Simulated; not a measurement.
# KMg: vertical and adiabatic energies of changing the electron count

Program: an electronic-structure code through its Python package.

Notebook, run cell by cell (the value of a cell's last expression is shown):

**Cell 1**
```python
import itertools

import dft
from ase.data import atomic_numbers, covalent_radii
import numpy as np
```

**Cell 2**
```python
params = {
    "basis_set": "def2-SVP",
    "xc": "b3lyp",
    "net_charge": 1,
}

geometry = (
    dft.Crystal.molecule()
    .atom("K", [0.0, 0.0, 0.0])
    .atom("Mg", [0.0, 0.0, 3.3])
)

setup = (
    geometry.calculation()
    .basis(gaussian=params["basis_set"])
    .functional(params["xc"])
    .spin("collinear", total=1)
)
symbols = [site.symbol for site in geometry.cartesian_sites]
start = np.array([site.position_ang for site in geometry.cartesian_sites], dtype=float)
rep = setup.relax(force_tolerance=0.01, max_steps=100).run().report
end = np.array(rep["positions_ang"])
```

**Cell 3**
```python
minimum = dft.Crystal.molecule()
for symbol, place in zip(symbols, end):
    minimum = minimum.atom(symbol, place.tolist())
ion = (
    minimum.calculation()
    .basis(gaussian=params["basis_set"])
    .functional(params["xc"])
    .charge(params["net_charge"])
)
vertical = ion.run().report
settled = ion.relax(force_tolerance=0.01, max_steps=80).run().report
print(f"vertical ionisation energy   {vertical['free_energy_ev'] - rep['free_energy_ev']:.3f} eV")
print(f"adiabatic, no zero point     {settled['free_energy_ev'] - rep['free_energy_ev']:.3f} eV")
print(f"relaxation energy of the ion {vertical['free_energy_ev'] - settled['free_energy_ev']:.3f} eV")
ionised = np.array(settled["positions_ang"])
# pairs closer than 1.2 times the sum of covalent radii, before or after
radius = [covalent_radii[atomic_numbers[s]] for s in symbols]
span = lambda where, i, j: np.linalg.norm(where[i] - where[j])
bonded = [(i, j) for i, j in itertools.combinations(range(len(symbols)), 2) if min(span(end, i, j), span(ionised, i, j)) < 1.2 * (radius[i] + radius[j])]
print("pair        before    after (A)")
for i, j in bonded:
    print(f"{symbols[i]}{i}-{symbols[j]}{j}".ljust(10), f"{span(end, i, j):8.4f} {span(ionised, i, j):8.4f}")
```
Output:
```text
vertical ionisation energy   4.268 eV
adiabatic, no zero point     4.255 eV
relaxation energy of the ion 0.014 eV
pair        before    after (A)
K0-Mg1       4.0658   3.8015
```

Reading the output:
- The energies are electronic: no zero-point or thermal terms, and the basis set is short of its limit. The product may relax into another structure. Each relaxation finds its nearest minimum, which needn't be the lowest.
- The run takes the species as open-shell (spin multiplicity 2), which needn't be its ground state.
- b3lyp holds the VWN-RPA fit, as in Gaussian; the form of ORCA and Turbomole is b3lyp5.
- Only the spin states typed were run; another state of an ion can lie lower, by up to an eV or two.
- The spin state was assumed, and another may lie lower.
- Run time: 26 s on 1 thread of Arm Neoverse V2, with other jobs on the host, peak memory 0.21 GiB.
